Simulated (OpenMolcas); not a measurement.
# Pt⁶⁺ among point charges: CASSCF and CASPT2 levels and susceptibility

Aim: the splitting of the states of Pt⁶⁺ in the field of 6 point charges, its lowest levels with spin-orbit coupling and its magnetic susceptibility.

Method: state-averaged CASSCF and CASPT2, spin-orbit coupling by RASSI with atomic mean-field integrals. Code: OpenMolcas 26.06.

### Step 1. What is computed

- Species: Pt⁶⁺ (platinum, Z = 78, 72 electrons)
- Basis: ANO-RCC-VDZP [7s6p4d2f], 59 functions
- Scalar Hamiltonian: DKH2, point nucleus
- Inactive shells: 1s 2s 2p 3s 3p 3d 4s 4p 4d 4f 5s 5p
- Active space: 4 electrons in 5 orbitals (5d)
- Some configurations of this space: 5d⁴
- Orbitals: optimised for each spin and parity, averaged over all roots

The outer shells:

5d4
```
5d [↑ ][↑ ][↑ ][↑ ][  ]
```

The ion sits among 6 point charges of -1.7 e arranged as a trigonal prism (D3h), 2.03 Å from the ion, with a polar angle of 44.2° against the regular 49.1°.

The work runs as a chain of OpenMolcas steps in one folder; each step below is one input file. Labels, J, g values, rates, χT and fits are worked out afterwards by a script from the matrices that RASSI stores.

### Step 2. Basis and integrals

File a.inp:

```
&GATEWAY
Coord
1

Pt 0.0 0.0 0.0
Basis=ANO-RCC-VDZP
Group=NoSym
NoMove
AngMom=0.0 0.0 0.0
AMFI
XField
6 Angstrom 0
1.414991 0.000000 1.455576 -1.700000
-0.707496 1.225418 1.455576 -1.700000
-0.707496 -1.225418 1.455576 -1.700000
1.414991 0.000000 -1.455576 -1.700000
-0.707496 1.225418 -1.455576 -1.700000
-0.707496 -1.225418 -1.455576 -1.700000
&SEWARD
```

Run with:

```sh
$ OMP_NUM_THREADS=1 MOLCAS_MEM=1689 MOLCAS_PROJECT=a pymolcas a.inp > a.log
```

Output:

```text
Basis set label: PT.ANO-RCC...7S6P4D2F.

      Electronic valence basis set:
      ------------------
      Associated Effective Charge  78.000000 au
      Associated Actual Charge     78.000000 au
      Nuclear Model: Point charge

      Shell  nPrim  nBasis  Cartesian Spherical Contaminant
         s      24       7        X
         p      21       6        X
         d      15       4                 X
         f      11       2                 X
                  Relativistic Douglas-Kroll-Hess integrals:
                    - DKH order of Hamiltonian: 2
                    - DKH order of Properties : 0
                  Atomic mean-field integrals
```

### Step 3. Reference wave functions, quintets, 5 roots

File a.inp:

```
&RASSCF
FileOrb=start.orb
Symmetry=1
Spin=5
nActEl=4 0 0
Inactive=34
Ras2=5
CIRoot=5 5 1
SDav=5
CIMx=300
Iter=120 100
PrWF=0.3
OrbListing=Nothing
MaxOrb=0
>>> COPY $Project.JobIph JOB001
```

start.orb holds the contracted functions of the basis, ordered by shell, or the orbitals of the step before.

Output, cut to the lines that bear on the results:

```text
[...]
      Number of active orbitals                  5
[...]
      Spin quantum number                      2.0
[...]
      Active orbitals                            5
[...]
      Number of CSFs                             5
      Number of root(s) required                 5
[...]
      Convergence after  7 iterations
[...]
      Natural orbitals and occupation numbers for root  1
      sym 1:   1.000000   1.000000   1.000000   0.000000   1.000000
      Natural orbitals and occupation numbers for root  2
      sym 1:   1.000000  -0.000000   1.000000   1.000000   1.000000
      Natural orbitals and occupation numbers for root  3
      sym 1:   1.000000   1.000000  -0.000000   1.000000   1.000000
::    RASSCF root number  1 Total energy: -18403.48451364
::    RASSCF root number  2 Total energy: -18403.48451360
::    RASSCF root number  3 Total energy: -18403.48041907
::    RASSCF root number  4 Total energy: -18403.43610799
::    RASSCF root number  5 Total energy: -18403.43610798
```

### Step 4. CASSCF: triplets, 45 roots

File a.inp:

```
&RASSCF
FileOrb=start.orb
Symmetry=1
Spin=3
nActEl=4 0 0
Inactive=34
Ras2=5
CIRoot=45 45 1
SDav=45
CIMx=300
Iter=120 100
PrWF=0.3
OrbListing=Nothing
MaxOrb=0
>>> COPY $Project.JobIph JOB002
```

Output, cut to the lines that bear on the results:

```text
[...]
      Number of active orbitals                  5
[...]
      Spin quantum number                      1.0
[...]
      Active orbitals                            5
[...]
      Number of CSFs                            45
      Number of root(s) required                45
[...]
      Convergence after  7 iterations
[...]
      Natural orbitals and occupation numbers for root  1
      sym 1:   0.998116   0.142558   0.921942   0.142716   1.794668
      Natural orbitals and occupation numbers for root  2
      sym 1:   1.794668   0.142717   0.998116   0.142558   0.921942
      Natural orbitals and occupation numbers for root  3
      sym 1:   1.205989   0.585779   0.416466   0.585776   1.205990
::    RASSCF root number  1 Total energy: -18403.39976478
::    RASSCF root number  2 Total energy: -18403.39976477
::    RASSCF root number  3 Total energy: -18403.39158029
[...]
::    RASSCF root number 27 Total energy: -18403.32659239
::    RASSCF root number 28 Total energy: -18403.32659238
::    RASSCF root number 29 Total energy: -18403.32521542
::    RASSCF root number 30 Total energy: -18403.32521542
```

### Step 5. CASSCF: singlets, 50 roots

File a.inp:

```
&RASSCF
FileOrb=start.orb
Symmetry=1
Spin=1
nActEl=4 0 0
Inactive=34
Ras2=5
CIRoot=50 50 1
SDav=50
CIMx=300
Iter=120 100
PrWF=0.3
OrbListing=Nothing
MaxOrb=0
>>> COPY $Project.JobIph JOB003
```

Run with:

```sh
$ OMP_NUM_THREADS=1 MOLCAS_MEM=1689 MOLCAS_PROJECT=a pymolcas a.inp > a.log
```

Output, cut to the lines that bear on the results:

```text
[...]
      Number of active orbitals                  5
[...]
      Spin quantum number                      0.0
[...]
      Active orbitals                            5
[...]
      Number of CSFs                            50
      Number of root(s) required                50
[...]
      Convergence after  6 iterations
[...]
      Natural orbitals and occupation numbers for root  1
      sym 1:   1.062706   0.242318   1.226326   0.242318   1.226331
      Natural orbitals and occupation numbers for root  2
      sym 1:   1.764423   0.119829   0.998257   0.119233   0.998257
      Natural orbitals and occupation numbers for root  3
      sym 1:   1.764423   0.119235   0.998262   0.119827   0.998252
::    RASSCF root number  1 Total energy: -18403.34564392
::    RASSCF root number  2 Total energy: -18403.34393485
::    RASSCF root number  3 Total energy: -18403.34393485
[...]
::    RASSCF root number 27 Total energy: -18403.28267909
::    RASSCF root number 28 Total energy: -18403.26887601
::    RASSCF root number 29 Total energy: -18403.26886750
::    RASSCF root number 30 Total energy: -18403.24973786
```

### Step 6. RASSI: spin-orbit coupling between the states

File a.inp:

```
&RASSI
NrOfJobIphs=3 5 45 50
1 2 3 4 5
1 2 3 4 5 6 7 8 9 10 11 12 13 14 15 16 17 18 19 20 21 22 23 24 25 26 27
28 29 30 31 32 33 34 35 36 37 38 39 40 41 42 43 44 45
1 2 3 4 5 6 7 8 9 10 11 12 13 14 15 16 17 18 19 20 21 22 23 24 25 26 27
28 29 30 31 32 33 34 35 36 37 38 39 40 41 42 43 44 45 46 47 48 49 50
IphNames
JOB001
JOB002
JOB003
EJob
SpinOrbit
DIPRint=1.0
SOCoupling=1000.0
Subsets=2
Property=9
'ANGMOM' 1 'ANGMOM' 2 'ANGMOM' 3 'MLTPL  1' 1 'MLTPL  1' 2 'MLTPL  1' 3
'AMFI' 1 'AMFI' 2 'AMFI' 3
SOProperty=3
'ANGMOM' 1 'ANGMOM' 2 'ANGMOM' 3
```

Output:

```text
SPIN-FREE ENERGIES:
  (Shifted by EMIN (a.u.) =     -18403.4845136440)

 SF State       Relative EMIN(au)   Rel lowest level(eV)    D:o, cm**(-1)      L_eff

     1             0.0000000000        0.0000000000              0.0000         2.0
     2             0.0000000441        0.0000012005              0.0097         2.0
     3             0.0040945752        0.1114190664            898.6554         2.0
     4             0.0484056573        1.3171850373          10623.8138         2.0
     5             0.0484056624        1.3171851763          10623.8149         2.0
     6             0.0847488650        2.3061341004          18600.2259         4.1
     7             0.0847488697        2.3061342260          18600.2269         4.1
     8             0.0929333568        2.5288454668          20396.5142         4.5
     9             0.0929466742        2.5292078510          20399.4370         4.5
    10             0.0955791193        2.6008403333          20977.1920         5.0
    11             0.0955791193        2.6008403333          20977.1920         5.0
    12             0.0990325706        2.6948135297          21735.1369         4.3
    13             0.1010104687        2.7486348798          22169.2354         3.5
    14             0.1010104741        2.7486350259          22169.2366         3.5
    15             0.1039540166        2.8287328981          22815.2695         4.0
    16             0.1039540455        2.8287336833          22815.2758         4.0
    17             0.1056080019        2.8737401317          23178.2773         4.8
    18             0.1056080019        2.8737401317          23178.2773         4.8
    19             0.1175361065        3.1983203905          25796.1936         2.6
    20             0.1175361090        3.1983204591          25796.1942         2.6
    21             0.1197573043        3.2587622621          26283.6902         3.7
    22             0.1197573043        3.2587622621          26283.6902         3.7
    23             0.1202772627        3.2729110515          26397.8079         2.1
    24             0.1229431266        3.3454529050          26982.8974         3.0
    25             0.1230024655        3.3470675992          26995.9208         3.0
    26             0.1313798392        3.5750275484          28834.5418         3.7
    51             0.1388697265        3.7788377659          30478.3820         3.8
    27             0.1402955435        3.8176362226          30791.3127         3.3
    52             0.1405787939        3.8253438598          30853.4790         5.6
    53             0.1405787939        3.8253438598          30853.4790         5.6
    54             0.1419256716        3.8619942671          31149.0844         6.0
    55             0.1419256716        3.8619942671          31149.0844         6.0
    56             0.1466772720        3.9912919030          32191.9402         6.0
    57             0.1466773100        3.9912929369          32191.9485         6.0
    58             0.1485464861        4.0421558094          32602.1853         4.1
    59             0.1485464884        4.0421558710          32602.1858         4.1
    60             0.1508012148        4.1035101010          33097.0410         4.6
    61             0.1508012166        4.1035101516          33097.0414         4.6
    62             0.1522098712        4.1418415945          33406.2054         5.6
    63             0.1522357715        4.1425463777          33411.8898         5.6
Eigenvalues of complex Hamiltonian:
   -----------------------------------
  (Shifted by EMIN (a.u.) =     -18403.4845136440)

 SO State       Relative EMIN(au)   Rel lowest level(eV)    D:o, cm**(-1)     J-value

     1            -0.0881564329        0.0000000000              0.0000         0.4
     2            -0.0611968439        0.7336077883           5916.9458         0.8
     3            -0.0611968269        0.7336082508           5916.9496         0.8
     4            -0.0425569783        1.2408243719          10007.9235         1.6
     5            -0.0350218933        1.4458644788          11661.6835         1.3
     6            -0.0350218931        1.4458644852          11661.6835         1.3
     7            -0.0301816162        1.5775751291          12724.0015         2.2
     8            -0.0301815994        1.5775755865          12724.0052         2.2
     9            -0.0202401042        1.8480974507          14905.9112         2.1
    10            -0.0202382683        1.8481474084          14906.3141         2.1
    11            -0.0125850978        2.0564007883          16585.9909         2.7
    12            -0.0115579425        2.0843511083          16811.4254         3.0
    13            -0.0115579423        2.0843511128          16811.4255         3.0
    14            -0.0063069744        2.2272372279          17963.8797         3.6
    15            -0.0063069666        2.2272374412          17963.8814         3.6
    16             0.0031101764        2.4834909561          20030.7054         2.7
    17             0.0040931477        2.5102389664          20246.4427         3.5
    18             0.0159226191        2.8321352817          22842.7116         1.6
    19             0.0159226190        2.8321352816          22842.7116         1.6
    20             0.0180655541        2.8904475138          23313.0314         2.9
    21             0.0180655596        2.8904476643          23313.0326         2.9
    22             0.0258891838        3.1033393248          25030.1197         2.3
    23             0.0259015295        3.1036752691          25032.8293         2.3
    24             0.0263641061        3.1162626176          25134.3531         2.8
    25             0.0263641093        3.1162627054          25134.3538         2.8
    26             0.0355176287        3.3653426582          27143.3191         2.8
    27             0.0355176319        3.3653427451          27143.3198         2.8
    28             0.0396614623        3.4781021131          28052.7854         2.5
    29             0.0396617409        3.4781096961          28052.8466         2.5
    30             0.0419749121        3.5410542904          28560.5290         1.9
    31             0.0524513951        3.8261339171          30859.8512         3.7
    32             0.0524514172        3.8261345165          30859.8561         3.7
    33             0.0546163151        3.8850443902          31334.9962         3.3
    34             0.0552159314        3.9013607811          31466.5968         1.6
    35             0.0552159314        3.9013607813          31466.5968         1.6
    36             0.0623965487        4.0967553319          33042.5601         2.7
    37             0.0623965617        4.0967556854          33042.5630         2.7
    38             0.0680064860        4.2494095027          34273.7991         3.0
    39             0.0680064863        4.2494095102          34273.7991         3.0
    40             0.0709939674        4.3307030130          34929.4754         3.2
    41             0.0709939674        4.3307030136          34929.4754         3.2
Weights of the five most important spin-orbit-free states for each spin-orbit state.

 SO State  Total energy (au)           Spin-free states, spin, and weights
 -------------------------------------------------------------------------------------------------------
    1        -0.088156       1 2.0  0.1783    2 2.0  0.1783    3 2.0  0.1767   23 1.0  0.0858   20 1.0  0.0669
    2        -0.061197       1 2.0  0.3836    3 2.0  0.2962    2 2.0  0.1338   23 1.0  0.0535   20 1.0  0.0411
    3        -0.061197       2 2.0  0.3836    3 2.0  0.2962    1 2.0  0.1338   23 1.0  0.0535   19 1.0  0.0411
    4        -0.042557       1 2.0  0.2807    2 2.0  0.2807    4 2.0  0.1241    5 2.0  0.1241   20 1.0  0.0519
    5        -0.035022       3 2.0  0.4128    2 2.0  0.2047    1 2.0  0.2046    4 2.0  0.0309    7 1.0  0.0254
    6        -0.035022       3 2.0  0.4128    2 2.0  0.2046    1 2.0  0.2046    5 2.0  0.0309    6 1.0  0.0254
    7        -0.030182       1 2.0  0.5743    2 2.0  0.2444    4 2.0  0.0321    5 2.0  0.0321   16 1.0  0.0209
    8        -0.030182       2 2.0  0.5743    1 2.0  0.2444    5 2.0  0.0321    4 2.0  0.0321   15 1.0  0.0209
    9        -0.020240       2 2.0  0.3006    1 2.0  0.3006    7 1.0  0.0872    6 1.0  0.0872    9 1.0  0.0517
   10        -0.020238       2 2.0  0.3006    1 2.0  0.3006    6 1.0  0.0872    7 1.0  0.0872    8 1.0  0.0517
   11        -0.012585       3 2.0  0.4967    4 2.0  0.1389    5 2.0  0.1389   12 1.0  0.0502   23 1.0  0.0281
   12        -0.011558       3 2.0  0.2902    1 2.0  0.1705    2 2.0  0.1705   14 1.0  0.0901   13 1.0  0.0901
```

Time for these steps: 54 s (1 thread, shared host).

Spin-free states, with their symmetry labels:

```tsv
state	degeneracy	E (cm-1)	free-ion L (%)
5E	2	0	D (100)
5A1	1	899	D (100)
5E	2	10624	D (100)
3E	2	18600	G (41)
3A1	1	20397	H (54)
3A2	1	20399	H (54)
3E	2	20977	H (100)
3A2	1	21735	H (63)
3E	2	22169	G (27)
3E	2	22815	H (48)
3E	2	23178	H (78)
3E	2	25796	P (58)
3E	2	26284	F (56)
3A2	1	26398	P (62)
3A2	1	26983	F (98)
3A1	1	26996	F (98)
3A1	1	28835	G (82)
1A1	1	30478	G (87)
3A2	1	30791	F (35)
1E	2	30853	I (80)
1E	2	31149	I (100)
singlet	2	32192	I (100)
1E	2	32602	G (86)
1E	2	33097	I (42)
```

With spin-orbit coupling:

| E (cm-1) | Degeneracy | Label | 2S+1 | g |
| --- | --- | --- | --- | --- |
| 0.0 | 1 | A1 | 5 |  |
| 5917 | 2 | E | 5 | 0.00 0.00 3.78 |
| 10008 | 1 | A2 | 5 |  |
| 11662 | 2 | E | 5 | 0.00 0.00 6.63 |
| 12724 | 2 | E | 5 | 0.00 0.00 3.92 |
| 14906 | 1 | A1 | 5 |  |
| 14906 | 1 | A2 | 5 |  |
| 16586 | 1 | A1 | 5 |  |
| 16811 | 2 | E | 5 | 0.00 0.00 6.33 |
| 17964 | 2 | E | 5 | 0.00 0.00 3.52 |
| 20031 | 1 | A2 | 5 |  |
| 20246 | 1 | A1 | 5 |  |
| 22843 | 2 | E | 3 | 0.00 0.00 9.09 |
| 23313 | 2 | E | 5 | 0.00 0.00 0.49 |
| 25030 | 1 | A1 | 3 |  |
| 25033 | 1 | A2 | 3 |  |
| 25134 | 2 | E | 5 | 0.00 0.00 3.97 |
| 27143 | 2 | E | 3 | 0.00 0.00 4.84 |
| 28053 | 1 | A2 | 5 |  |
| 28053 | 1 | A1 | 5 |  |
| 28561 | 1 | A1 | 3 |  |
| 30860 | 2 | E | 3 | 0.00 0.00 2.26 |
| 31335 | 1 | A1 | 3 |  |
| 31467 | 2 | E | 3 | 0.00 0.00 9.36 |

The table of states holds 24 of 64 computed; the rest, higher up, is left out. Labels of spin-orbit levels are those of the rotation subgroup (D3 for D3h). Principal g values are given for doublets only; a zero marks a field direction without first-order Zeeman splitting.

Powder χT (cm³ K/mol): 0.00 at 2 K, 0.00 at 5 K, 0.00 at 10 K, 0.00 at 20 K, 0.01 at 50 K, 0.01 at 100 K, 0.02 at 150 K, 0.03 at 200 K, 0.03 at 250 K, 0.04 at 300 K.

Orbitals of the lowest block (energies include the constant potential of the surroundings):

```tsv
shell	space	energy (hartree)	mean occupation	⟨r²⟩ (bohr²)
1s	inactive	-2890.7763	2.000	0.000375
2s	inactive	-514.1866	2.000	0.00612
2p	inactive	-447.9527	6.000	0.00512
3s	inactive	-123.6708	2.000	0.0398
3p	inactive	-103.9229	6.000	0.0407
3d	inactive	-81.4163	10.000	0.0340
4s	inactive	-28.3056	2.000	0.195
4p	inactive	-21.6769	6.000	0.220
4d	inactive	-13.2443	10.000	0.253
4f	inactive	-3.8842	14.000	0.314
5s	inactive	-4.8414	2.000	1.03
5p	inactive	-2.9159	6.000	1.28
5d	RAS2		4.000	2.03
```

(Part 1 of 2 ends here.)

Of two timed runs behind this, the shorter needed 29 s of wall time and the longer 54 s, on one thread (processor not recorded).
